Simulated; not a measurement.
# SrAs2Ru2: a trial structure relaxed, part 2 of 2

Where does SrAs2Ru2 go from the start given, Mn2ZnAs2 type (P-3m1, No. 164)?

DFT PBE, scalar-relativistic, plane waves, PAW. Earlier steps stand in the parts before.

## 4. The relaxation (candidate A)

input.yaml reads:

```yaml
crystal:
  lattice:
    - [4.084048844, 0.0, 0.0]
    - [-2.042024422, 3.5368900492, 0.0]
    - [0.0, 0.0, 7.2504193644]
  atoms:
    - { symbol: Sr, position: [0.0, 0.0, 0.0] }
    - { symbol: As, position: [0.3333333333, 0.6666666667, 0.2891269263] }
    - { symbol: As, position: [0.6666666667, 0.3333333333, 0.7108730737] }
    - { symbol: Ru, position: [0.3333333333, 0.6666666667, 0.6243890213] }
    - { symbol: Ru, position: [0.6666666667, 0.3333333333, 0.3756109787] }
basis:
  ecutwfc: 420
kpoints:
  mp_grid: { grid: [12, 12, 6] }
hamiltonian:
  xc: pbe
scf:
  occupations: { method: gaussian, width: 0.1 }
output:
  forces: true
  stress: true
  eigenvalues: true
relax:
  adjacent_minimum: "off"
  f_tol: 0.01
  max_steps: 80
  cell: { stress_tol: 0.05 }
```

On the command line:

```
$ dft run input.yaml --threads 1 --pin off --max-ram 2560MiB --backend cpu --events-out ev --progress --plain --runs-dir out
```

The log of the run:

```text
Warning: RAYON_NUM_THREADS=1 ignored (pool sized by the plan → 1); use --threads N
Engine: dft, aarch64-unknown-linux-gnu
Pseudopotentials: kind: paw
Pseudopotential: Sr, paw, valence charge 10, recommended cutoff 420 eV (normal), Sr.paw
Pseudopotential: As, paw, valence charge 15, recommended cutoff 420 eV (normal), As.paw
Pseudopotential: Ru, paw, valence charge 16, recommended cutoff 420 eV (normal), Ru.paw
Functional definition: PBE
  parameter kappa = 0.804
  parameter beta = 0.06672455060314922
  exchange = pbe_x(kappa = kappa, mu = beta*pi^2/3)
  correlation = pbe_c(beta = beta)
Crystal: 5 atoms, lattice volume = 104.731 Å³
Basis set: ecut = 420 eV, 2029 PW (Γ), exchange–correlation on 60×60×100 points (8 copies of the dense FFT grid, shifted against one another)
Bands: 44, of which v1, the nominal top of the filled ones, is band 36 counted from 1 (35 counted from 0)
Symmetry: 12 space group operations
Space group: P-3m1 (ITA 164), of the structure as read, at distance tolerance 4.7e-5 Å
k-points: 100 of 864
Non-local potential: Sr, projectors of the file, l = 0: 3, l = 1: 2, l = 2: 2
Non-local potential: As, projectors of the file, l = 0: 2, l = 1: 2, l = 2: 3, l = 3: 1
Non-local potential: Ru, projectors of the file, l = 0: 3, l = 1: 2, l = 2: 2, l = 3: 1
PAW form: soft (Blöchl's): semilocal exchange-correlation on the pseudo side does not see the compensation charge
PAW one-centre angular grid: Sr, 110 points (default); XC on 64 Gauss nodes
PAW one-centre angular grid: As, 590 points (default); XC on 64 Gauss nodes
PAW one-centre angular grid: Ru, 590 points (default); XC on 64 Gauss nodes
Initial density: superposition of atomic densities (neutral atoms: chi_scale 0, normalization atom), corrected by the library's trained network
Initial wavefunctions: pseudopotential atomic-orbital guess
Functional: x = pbe(κ = 0.804, μ = 0.2195149727645171), c = pbe(β = 0.06672455060314922)
SCF iter   1: F=—  HF=-25016.191839 eV  |F-HF|=—  |Δ(HF+E_count)|=         —  Δρ=5.49e-3  dr2=4.95e-2  ethr=1.77e-3  ⟨swp⟩=7.7  Hψ=18881  notcnv=0
preconditioner: auto → Kerker (q_TF=auto, 2.563 Å⁻¹)  [metal: Δε(μ)=0.022 eV  Ē_g=9.199 eV  σ=0.100 eV  W_gap=0.12  n_scr=34 (ndim 8)  ℏωp=21.2 eV  f_vac=0.002  D(μ)=3.43/eV (n_scr^D=22)]
SCF iter   2: F=—  HF=-25016.196003 eV  |F-HF|=—  |Δ(HF+E_count)|=   4.16e-3  Δρ=2.78e-3  dr2=5.02e-3  ethr=6.88e-5  ⟨swp⟩=1.9  Hψ=5534  notcnv=0
SCF iter   3: F=—  HF=-25016.195503 eV  |F-HF|=—  |Δ(HF+E_count)|=   5.00e-4  Δρ=9.00e-4  dr2=1.37e-3  ethr=6.97e-6  ⟨swp⟩=2.2  Hψ=5481  notcnv=0
SCF iter   4: F=—  HF=-25016.195341 eV  |F-HF|=—  |Δ(HF+E_count)|=   1.62e-4  Δρ=2.87e-4  dr2=3.52e-4  ethr=1.91e-6  ⟨swp⟩=1.9  Hψ=4661  notcnv=0
SCF iter   5: F=—  HF=-25016.195306 eV  |F-HF|=—  |Δ(HF+E_count)|=   3.50e-5  Δρ=1.27e-4  dr2=7.42e-5  ethr=4.88e-7  ⟨swp⟩=2.1  Hψ=7022  notcnv=0
SCF iter   6: F=—  HF=-25016.195279 eV  |F-HF|=—  |Δ(HF+E_count)|=   2.76e-5  Δρ=6.83e-5  dr2=2.23e-5  ethr=1.03e-7  ⟨swp⟩=2.0  Hψ=5177  notcnv=0
SCF iter   7: F=—  HF=-25016.195277 eV  |F-HF|=—  |Δ(HF+E_count)|=   1.44e-6  Δρ=3.00e-5  dr2=3.66e-6  ethr=3.10e-8  ⟨swp⟩=2.0  Hψ=5614  notcnv=0
SCF iter   8: F=—  HF=-25016.195277 eV  |F-HF|=—  |Δ(HF+E_count)|=   8.61e-8  Δρ=8.82e-6  dr2=2.26e-7  ethr=5.08e-9  ⟨swp⟩=2.0  Hψ=5669  notcnv=0
SCF iter   9: F=-25016.195277 eV  HF=-25016.195277 eV  |F-HF|=2.67e-8  |Δ(HF+E_count)|=   2.26e-8  Δρ=2.73e-6  dr2=3.22e-8  ethr=1.39e-10  ⟨swp⟩=9.8  Hψ=17045  notcnv=0
SCF 1 converged in 9 iterations: F = -25016.195277 eV  dr2 = 3.22e-8
relax step   1: F+E_penalty+E_count = -25016.19527698 eV  Δ(F+E_penalty+E_count) = +0.000e0 eV  max|allowed force component| = 1.363e-1 eV/Å  Δτ_max = 0.0000 Å  P = +0.027 GPa  Ω = 104.731 Å³  (9 SCF iters, dr2 threshold 1.00e-7 eV, accepted)
Crystal: 5 atoms, lattice volume = 105.294 Å³
Initial density: handed on by an earlier stage of this run
Initial wavefunctions: those handed on with the density
iter 1 solved again at ethr=1.37e-5 eV; its pass at ethr=3.10e-3 eV (dr2=9.89e-3 eV) is discarded
SCF iter   1: F=—  HF=-25016.202294 eV  |F-HF|=—  |Δ(HF+E_count)|=         —  Δρ=2.69e-3  dr2=1.00e-2  ethr=1.37e-5  ⟨swp⟩=2.0  Hψ=17813  notcnv=0
preconditioner: auto → Kerker (q_TF=auto, 2.561 Å⁻¹)  [metal: Δε(μ)=0.020 eV  Ē_g=9.188 eV  σ=0.100 eV  W_gap=0.11  n_scr=34 (ndim 8)  ℏωp=21.1 eV  f_vac=0.002  D(μ)=3.31/eV (n_scr^D=22)]
SCF iter   2: F=—  HF=-25016.201177 eV  |F-HF|=—  |Δ(HF+E_count)|=   1.12e-3  Δρ=1.32e-3  dr2=2.86e-3  ethr=1.37e-5  ⟨swp⟩=1.0  Hψ=4400  notcnv=0
SCF iter   3: F=—  HF=-25016.200800 eV  |F-HF|=—  |Δ(HF+E_count)|=   3.77e-4  Δρ=2.50e-4  dr2=9.13e-5  ethr=3.97e-6  ⟨swp⟩=2.0  Hψ=4779  notcnv=0
SCF iter   4: F=—  HF=-25016.200751 eV  |F-HF|=—  |Δ(HF+E_count)|=   4.95e-5  Δρ=7.02e-5  dr2=1.02e-5  ethr=1.27e-7  ⟨swp⟩=2.1  Hψ=7983  notcnv=0
SCF iter   5: F=—  HF=-25016.200750 eV  |F-HF|=—  |Δ(HF+E_count)|=   1.55e-7  Δρ=3.07e-5  dr2=1.55e-6  ethr=1.42e-8  ⟨swp⟩=2.0  Hψ=7034  notcnv=0
SCF iter   6: F=-25016.200750 eV  HF=-25016.200750 eV  |F-HF|=3.36e-7  |Δ(HF+E_count)|=   5.83e-7  Δρ=1.38e-5  dr2=3.94e-7  ethr=6.94e-10  ⟨swp⟩=7.0  Hψ=18504  notcnv=0
SCF 2 converged in 6 iterations: F = -25016.200750 eV  dr2 = 3.94e-7
relax step   2: F+E_penalty+E_count = -25016.20074951 eV  Δ(F+E_penalty+E_count) = -5.473e-3 eV  max|allowed force component| = 3.226e-2 eV/Å  Δτ_max = 0.0192 Å  P = -0.264 GPa  Ω = 105.294 Å³  energy of the carried Pulay correction = -1.014e-4 eV  (6 SCF iters, dr2 threshold 5.00e-7 eV, accepted)
Crystal: 5 atoms, lattice volume = 104.951 Å³
iter 1 solved again at ethr=1.10e-6 eV; its pass at ethr=3.10e-3 eV (dr2=7.90e-4 eV) is discarded
SCF iter   1: F=—  HF=-25016.201143 eV  |F-HF|=—  |Δ(HF+E_count)|=         —  Δρ=4.83e-4  dr2=8.21e-4  ethr=1.10e-6  ⟨swp⟩=2.0  Hψ=19115  notcnv=0
preconditioner: auto → Kerker (q_TF=auto, 2.562 Å⁻¹)  [metal: Δε(μ)=0.016 eV  Ē_g=9.201 eV  σ=0.100 eV  W_gap=0.09  n_scr=34 (ndim 8)  ℏωp=21.1 eV  f_vac=0.002  D(μ)=3.33/eV (n_scr^D=22)]
SCF iter   2: F=—  HF=-25016.201081 eV  |F-HF|=—  |Δ(HF+E_count)|=   6.17e-5  Δρ=2.56e-4  dr2=2.98e-4  ethr=1.10e-6  ⟨swp⟩=1.0  Hψ=4400  notcnv=0
SCF iter   3: F=—  HF=-25016.201045 eV  |F-HF|=—  |Δ(HF+E_count)|=   3.64e-5  Δρ=5.60e-5  dr2=1.95e-5  ethr=4.14e-7  ⟨swp⟩=1.1  Hψ=4415  notcnv=0
SCF iter   4: F=—  HF=-25016.200997 eV  |F-HF|=—  |Δ(HF+E_count)|=   4.76e-5  Δρ=2.79e-5  dr2=2.12e-6  ethr=2.71e-8  ⟨swp⟩=2.0  Hψ=6672  notcnv=0
SCF iter   5: F=—  HF=-25016.200996 eV  |F-HF|=—  |Δ(HF+E_count)|=   7.11e-7  Δρ=1.66e-5  dr2=4.56e-7  ethr=2.94e-9  ⟨swp⟩=2.0  Hψ=7019  notcnv=0
SCF iter   6: F=-25016.200996 eV  HF=-25016.200996 eV  |F-HF|=1.45e-8  |Δ(HF+E_count)|=   1.35e-8  Δρ=4.45e-6  dr2=2.99e-8  ethr=2.88e-10  ⟨swp⟩=6.2  Hψ=16029  notcnv=0
SCF 3 converged in 6 iterations: F = -25016.200996 eV  dr2 = 2.99e-8
relax step   3: F+E_penalty+E_count = -25016.20099646 eV  Δ(F+E_penalty+E_count) = -2.469e-4 eV  max|allowed force component| = 2.536e-2 eV/Å  Δτ_max = 0.0033 Å  P = +0.172 GPa  Ω = 104.951 Å³  energy of the carried Pulay correction = -3.962e-5 eV  (6 SCF iters, dr2 threshold 2.08e-7 eV, accepted)
Crystal: 5 atoms, lattice volume = 105.075 Å³
iter 1 solved again at ethr=1.09e-7 eV; its pass at ethr=3.10e-3 eV (dr2=7.86e-5 eV) is discarded
SCF iter   1: F=—  HF=-25016.201126 eV  |F-HF|=—  |Δ(HF+E_count)|=         —  Δρ=1.47e-4  dr2=8.30e-5  ethr=1.09e-7  ⟨swp⟩=2.0  Hψ=19110  notcnv=0
preconditioner: auto → Kerker (q_TF=auto, 2.562 Å⁻¹)  [metal: Δε(μ)=0.017 eV  Ē_g=9.196 eV  σ=0.100 eV  W_gap=0.09  n_scr=34 (ndim 8)  ℏωp=21.1 eV  f_vac=0.002  D(μ)=3.32/eV (n_scr^D=22)]
SCF iter   2: F=—  HF=-25016.201076 eV  |F-HF|=—  |Δ(HF+E_count)|=   4.92e-5  Δρ=7.34e-5  dr2=2.75e-5  ethr=1.09e-7  ⟨swp⟩=1.0  Hψ=4400  notcnv=0
SCF iter   3: F=—  HF=-25016.201072 eV  |F-HF|=—  |Δ(HF+E_count)|=   4.41e-6  Δρ=1.65e-5  dr2=1.84e-6  ethr=3.82e-8  ⟨swp⟩=1.1  Hψ=4412  notcnv=0
SCF iter   4: F=—  HF=-25016.201072 eV  |F-HF|=—  |Δ(HF+E_count)|=   2.86e-7  Δρ=8.13e-6  dr2=2.03e-7  ethr=2.55e-9  ⟨swp⟩=2.0  Hψ=6651  notcnv=0
iter 5 did not close the SCF: its close was put off for the readings that it lacked (scf_convergence_deferred on its scf_iter line)
SCF iter   5: F=-25016.201072 eV  HF=-25016.201072 eV  |F-HF|=7.00e-9  |Δ(HF+E_count)|=   6.67e-8  Δρ=4.89e-6  dr2=4.27e-8  ethr=2.82e-10  ⟨swp⟩=2.0  Hψ=6959  notcnv=0
SCF iter   6: F=-25016.201072 eV  HF=-25016.201072 eV  |F-HF|=1.46e-9  |Δ(HF+E_count)|=  4.62e-10  Δρ=1.31e-6  dr2=2.32e-9  ethr=5.94e-11  ⟨swp⟩=2.4  Hψ=14076  notcnv=0
SCF 4 converged in 6 iterations: F = -25016.201072 eV  dr2 = 2.32e-9
relax step   4: F+E_penalty+E_count = -25016.20107152 eV  Δ(F+E_penalty+E_count) = -7.507e-5 eV  max|allowed force component| = 1.208e-3 eV/Å  Δτ_max = 0.0012 Å  P = +0.001 GPa  Ω = 105.075 Å³  energy of the carried Pulay correction = -6.211e-5 eV  (6 SCF iters, dr2 threshold 7.69e-8 eV, accepted)
Initial wavefunctions: pseudopotential atomic-orbital guess (no wavefunctions were taken with the density)
iter 1 solved again at ethr=1.24e-5 eV; its pass at ethr=3.10e-3 eV (dr2=8.93e-3 eV) is discarded
SCF iter   1: F=—  HF=-25016.201124 eV  |F-HF|=—  |Δ(HF+E_count)|=         —  Δρ=2.72e-5  dr2=4.94e-7  ethr=1.24e-5  ⟨swp⟩=2.2  Hψ=25231  notcnv=0
eigensolver tolerance schedule: the retry pair's looser diagonalisation over-reported the residual by 18062.91 of it (diagonalisation noise at an unbounded share of the residual, at the tolerance the schedule requests for it); recorded, not acted on — ethr = c·dr2/N_el stays at c = 1.0e-1
preconditioner: auto → Kerker (q_TF=auto, 2.562 Å⁻¹)  [metal: Δε(μ)=0.016 eV  Ē_g=9.196 eV  σ=0.100 eV  W_gap=0.09  n_scr=34 (ndim 8)  ℏωp=21.1 eV  f_vac=0.002  D(μ)=3.32/eV (n_scr^D=22)]
SCF iter   2: F=—  HF=-25016.201131 eV  |F-HF|=—  |Δ(HF+E_count)|=   7.12e-6  Δρ=1.14e-5  dr2=6.67e-8  ethr=6.86e-10  ⟨swp⟩=4.0  Hψ=13250  notcnv=0
SCF iter   3: F=—  HF=-25016.201131 eV  |F-HF|=—  |Δ(HF+E_count)|=   1.60e-8  Δρ=7.82e-6  dr2=3.34e-8  ethr=9.27e-11  ⟨swp⟩=1.0  Hψ=4401  notcnv=0
SCF iter   4: F=—  HF=-25016.201131 eV  |F-HF|=—  |Δ(HF+E_count)|=   2.07e-8  Δρ=3.49e-6  dr2=9.80e-9  ethr=4.64e-11  ⟨swp⟩=1.8  Hψ=4501  notcnv=0
SCF iter   5: F=—  HF=-25016.201131 eV  |F-HF|=—  |Δ(HF+E_count)|=  5.24e-10  Δρ=1.41e-6  dr2=2.35e-9  ethr=1.36e-11  ⟨swp⟩=2.9  Hψ=7198  notcnv=0
SCF iter   6: F=—  HF=-25016.201131 eV  |F-HF|=—  |Δ(HF+E_count)|=  5.31e-10  Δρ=7.13e-7  dr2=3.59e-10  ethr=3.27e-12  ⟨swp⟩=2.0  Hψ=5491  notcnv=0
SCF iter   7: F=—  HF=-25016.201131 eV  |F-HF|=—  |Δ(HF+E_count)|=  9.82e-11  Δρ=2.85e-7  dr2=5.45e-11  ethr=1.00e-12  ⟨swp⟩=1.0  Hψ=4403  notcnv=0
SCF iter   8: F=-25016.201131 eV  HF=-25016.201131 eV  |F-HF|=3.64e-12  |Δ(HF+E_count)|=  1.46e-11  Δρ=2.71e-8  dr2=1.21e-12  ethr=1.00e-12  ⟨swp⟩=5.0  Hψ=14547  notcnv=0
SCF 5 converged in 8 iterations: F = -25016.201131 eV  dr2 = 1.21e-12
relax step   5: F+E_penalty+E_count = -25016.20113101 eV  Δ(F+E_penalty+E_count) = -5.949e-5 eV  max|allowed force component| = 1.199e-3 eV/Å  Δτ_max = 0.0000 Å  P = +0.001 GPa  Ω = 105.075 Å³  stress off target by 1.49e-2 GPa  SCF on the basis re-selected at this cell (its energy is not comparable with the rows above)  (8 SCF iters)
basis re-selected at this cell: Δ(F+E_penalty+E_count) = -5.949e-5 eV, ΔP = -0.000 GPa vs the last step (what re-selecting the basis moved, of the pressure what is left beyond the Pulay correction that the steps carried, after the strain that the cell walked since its last selection, with what the two solves' SCF thresholds leave and, on support functions, any second-order correction that the steps lacked; it is no measure of the basis error at this ecutwfc). This SCF's stress stands 1.49e-2 GPa from its target on what of the cell is left free (relax.cell.stress_tol is 5.00e-2 GPa) and its largest allowed force component is 1.20e-3 eV/Å (relax.f_tol is 1.00e-2 eV/Å): within both
SCF converged after 8 iterations
Free energy (F): -25016.201131 eV
Harris-Foulkes:  -25016.201131 eV  (|F-HF|=3.64e-12)
Internal energy: -25016.184509 eV  (E = F + TS)
E sigma→0 (E₀):  -25016.192820 eV
Entropy (-TS):   -0.016622 eV (-3.324 meV/atom)
Fermi energy:    12.885214 eV
--- Per-component energies (eV) ---
  E_band       = -865.580269
  E_kinetic    = 1486.767919
  E_local      = -9129.233895  (includes V_loc(G=0)·N_el)
  E_nonlocal   = -445.654354
  E_hartree    = 4025.049046
  E_xc         = -713.145822
  E_vxc        = -799.559703  (∫ρ·V_xc dr)
  E_paw        = -13291.827122  (= ΣΔE_a)
  E_vpaw       = -27.997918  (= ΣTr[D̂ρ^β])
  E_aug_tail   = -0.000359  (compensation charges beyond the density's cutoff)
  E_ewald      = -6948.139922
  E_smearing   = -0.016622  (= −TS)
  E_closure    = 0.000000  (closes the sum)
  Σ components = -25016.201131   (vs F -25016.201131, Δ=0.00e0)
--- Forces (eV/Å), atoms counted from 1 ---
  atom   1  Sr    -0.00000000    -0.00000000     0.00000000
  atom   2  As    -0.00000000    -0.00000000    -0.00070427
  atom   3  As     0.00000000     0.00000000     0.00070427
  atom   4  Ru    -0.00000000    -0.00000000     0.00119917
  atom   5  Ru     0.00000000     0.00000000    -0.00119917
  max |Σ_I F_I| component: 1.85e-17 eV/Å
--- Stress (GPa, compression-positive) ---
       -0.005508       0.000000       0.000000
        0.000000      -0.005508       0.000000
        0.000000       0.000000       0.014922
  P = ⅓ Tr σ = 0.0013 GPa (0.013 kbar)
--- Band table (eV; the first three rows and the last of 100) ---
  k-point 0: bands = ["-59.3770", "-59.3542", "-29.4723", "-29.4612", "-29.4612", "-29.3874", "-29.3874", "-29.3786", "-22.7914", "-22.7852", "-22.7745", "-22.7745", "-22.7731", "-22.7731", "-22.7504", "-22.7504", "-22.7496", "-22.7496", "-22.2762", "-4.4240", "-4.2592", "-4.2592", "0.6968", "1.6500", "8.3130", "8.4798", "8.4798", "8.7944", "8.7944", "8.9545", "10.7918", "10.7918", "11.6408", "12.4397", "12.4397", "14.6353", "15.0817", "15.0817", "15.7472", "15.9041", "16.4828", "16.4828", "16.9045", "16.9045"]
  k-point 1: bands = ["-59.3770", "-59.3542", "-29.4723", "-29.4612", "-29.4612", "-29.3874", "-29.3874", "-29.3786", "-22.7914", "-22.7851", "-22.7745", "-22.7745", "-22.7731", "-22.7731", "-22.7504", "-22.7504", "-22.7496", "-22.7496", "-22.2763", "-4.4261", "-4.2592", "-4.2592", "0.7488", "1.5939", "8.1562", "8.4585", "8.4585", "8.8172", "8.8172", "9.1481", "10.8178", "10.8178", "11.6567", "12.3991", "12.3991", "14.4493", "15.0662", "15.0662", "15.7297", "16.3014", "16.3304", "16.3304", "17.0545", "17.0545"]
  k-point 2: bands = ["-59.3770", "-59.3542", "-29.4723", "-29.4612", "-29.4612", "-29.3874", "-29.3874", "-29.3786", "-22.7915", "-22.7850", "-22.7745", "-22.7745", "-22.7731", "-22.7731", "-22.7504", "-22.7504", "-22.7496", "-22.7496", "-22.2763", "-4.4302", "-4.2593", "-4.2593", "0.8817", "1.4526", "7.9601", "8.4223", "8.4223", "8.8567", "8.8567", "9.4126", "10.8719", "10.8719", "11.7088", "12.3183", "12.3183", "14.1460", "15.0214", "15.0214", "15.9151", "16.1761", "16.1761", "16.7658", "17.1532", "17.2009"]
  k-point 99: bands = ["-59.3652", "-59.3652", "-29.4843", "-29.4843", "-29.4779", "-29.3772", "-29.3693", "-29.3693", "-22.7870", "-22.7870", "-22.7774", "-22.7771", "-22.7771", "-22.7734", "-22.7554", "-22.7544", "-22.7537", "-22.7537", "-22.2516", "-4.4708", "-4.4708", "-4.3092", "1.8170", "1.8170", "8.2761", "8.2761", "8.8189", "9.4406", "9.4406", "9.6007", "10.1351", "10.4875", "11.5251", "11.5972", "11.5972", "12.3906", "12.3906", "13.8985", "13.8985", "14.7586", "16.6226", "16.6226", "17.9322", "19.5698"]
--- Relaxed structure (4 steps of the walk, 4 accepted, 1 SCFs on fresh bases) ---
  F+E_penalty+E_count = -25016.20113101 eV   max|allowed force component| = 1.199e-3 eV/Å   (the final SCF, on the basis selected at the relaxed cell)
  cell:  # Å, volume = 105.0755 Å³
    - [4.093304347699032, 0.0, 0.0]
    - [-2.046652173849516, 3.544905550528653, 9.730465601167099e-33]
    - [0.0, 1.9946889848974197e-32, 7.241402817436417]
  atoms:
    - { symbol: Sr, position: [-7.114212455119393e-35, -3.539421487345286e-35, 0.0] }
    - { symbol: As, position: [0.33333333333333326, 0.6666666666666665, 0.29195704652168236] }
    - { symbol: As, position: [0.6666666666666665, 0.33333333333333326, 0.7080429534783175] }
    - { symbol: Ru, position: [0.33333333333333326, 0.6666666666666665, 0.6273872652237487] }
    - { symbol: Ru, position: [0.6666666666666665, 0.33333333333333326, 0.3726127347762513] }
```

Wall time 2.1 min (1 thread of Arm Neoverse V1, shared host); peak memory 0.62 GiB.

The steps of the relaxation:

| step | E - E(step 1) (eV/cell) | largest force component (eV/Å) | pressure (GPa) | volume (Å³) |
| --- | --- | --- | --- | --- |
| 1 | 0.0000 | 0.1363 | 0.03 | 104.73 |
| 2 | -0.0055 | 0.0323 | -0.26 | 105.29 |
| 3 | -0.0057 | 0.0254 | 0.17 | 104.95 |
| 4 | -0.0058 | 0.0012 | 0.00 | 105.08 |
| 5 | -0.0059 | 0.0012 | 0.00 | 105.08 |

Step 1 is the start. Step 5 repeats the geometry before it on a plane-wave basis chosen anew for that cell, so its energy need not be comparable with the rows above.

|  | before | after | change |
| --- | --- | --- | --- |
| a (Å) | 4.084 | 4.093 | +0.2 % |
| b (Å) | 4.084 | 4.093 | +0.2 % |
| c (Å) | 7.250 | 7.241 | -0.1 % |
| volume (Å³/atom) | 20.95 | 21.02 | +0.3 % |
| shortest distance (Å) | 2.431 | 2.429 | -0.1 % |
| space group (0.01 Å) | P-3m1 | P-3m1 | same |

The run keeps the 12 symmetry operations of the start, so it could not have lowered the symmetry.

## 5. Changed: basis.precision f64, eigensolver.kind davidson, f_tol 0.02, max_displacement 0.5

Edit input.yaml of step 4 so:

```diff
@@ -13,2 +13,3 @@
   ecutwfc: 420
+  precision: f64
 kpoints:
@@ -19,10 +20,12 @@
   occupations: { method: gaussian, width: 0.1 }
+  eigensolver: { kind: davidson }
 output:
   forces: true
+  eigenvalues: true
   stress: true
-  eigenvalues: true
 relax:
   adjacent_minimum: "off"
-  f_tol: 0.01
+  f_tol: 0.02
   max_steps: 80
   cell: { stress_tol: 0.05 }
+  max_displacement: 0.5
```

On the command line:

```
$ dft run input.yaml --threads 1 --pin off --max-ram 2560MiB --backend cpu --events-out ev --progress --plain --runs-dir out
```

The log of the run, shortened:

```text
Warning: RAYON_NUM_THREADS=1 ignored (pool sized by the plan → 1); use --threads N
[...]
Pseudopotentials: kind: paw
Pseudopotential: Sr, paw, valence charge 10, recommended cutoff 420 eV (normal), Sr.paw
Pseudopotential: As, paw, valence charge 15, recommended cutoff 420 eV (normal), As.paw
Pseudopotential: Ru, paw, valence charge 16, recommended cutoff 420 eV (normal), Ru.paw
Functional definition: PBE
[...]
Crystal: 5 atoms, lattice volume = 104.731 Å³
[...]
    - [3.949879178014692e-34, 7.109782520426447e-33, 7.241412987728864]
  atoms:
    - { symbol: Sr, position: [-9.108424216689131e-35, -9.256948505364594e-35, -9.570334562960066e-20] }
    - { symbol: As, position: [0.3333333333333333, 0.6666666666666666, 0.2919568582342476] }
    - { symbol: As, position: [0.6666666666666666, 0.3333333333333333, 0.7080431417657521] }
    - { symbol: Ru, position: [0.3333333333333333, 0.6666666666666666, 0.6273866321373249] }
    - { symbol: Ru, position: [0.6666666666666666, 0.3333333333333333, 0.37261336786267496] }
```

Run time: 2.6 min. Hardware: 1 thread of Arm Neoverse V1, shared host; peak memory 0.56 GiB.

| run | ending | energy change | pressure (GPa) | gap (eV) | force (eV/Å) | cycles | time |
| --- | --- | --- | --- | --- | --- | --- | --- |
| step 4 | converged | 0 | 0.0 | 0.00 | 0.00 | - | 2.1 min |
| variant | converged | 0.0 meV/atom | 0.0 | 0.00 | 0.00 | - | 2.6 min |

Same state: the changed arithmetic precision, solver, convergence setting and walk settings leaves the energy within 0.5 meV/atom.

## 6. Results

This closing draws on all 2 parts.

Formation energies count from the elements, computed with the same settings in runs not shown here.

Rows marked E are candidates relaxed earlier by the same steps.

| candidate | start | space group at the end | atoms | volume (Å³/atom) | energy above the lowest (meV/atom) | gap on the mesh (eV) | formation energy (eV/atom) |
| --- | --- | --- | --- | --- | --- | --- | --- |
| A | Mn2ZnAs2 type (P-3m1, No. 164) | P-3m1 | 5 | 21.02 | 0.0 | 0.00 | -0.464 |
| E1 | YAl2Si2 type (P-3m1, No. 164) | P-3m1 | 5 | 21.02 | 0.0 | 0.00 | -0.464 |

A and E1 end within 0.1 meV/atom of each other in the same space group, most likely the same structure. The ranking holds among these candidates alone. With -0.46 eV/atom the lowest lies under the elements, which doesn't yet make it stable against other compounds of them.
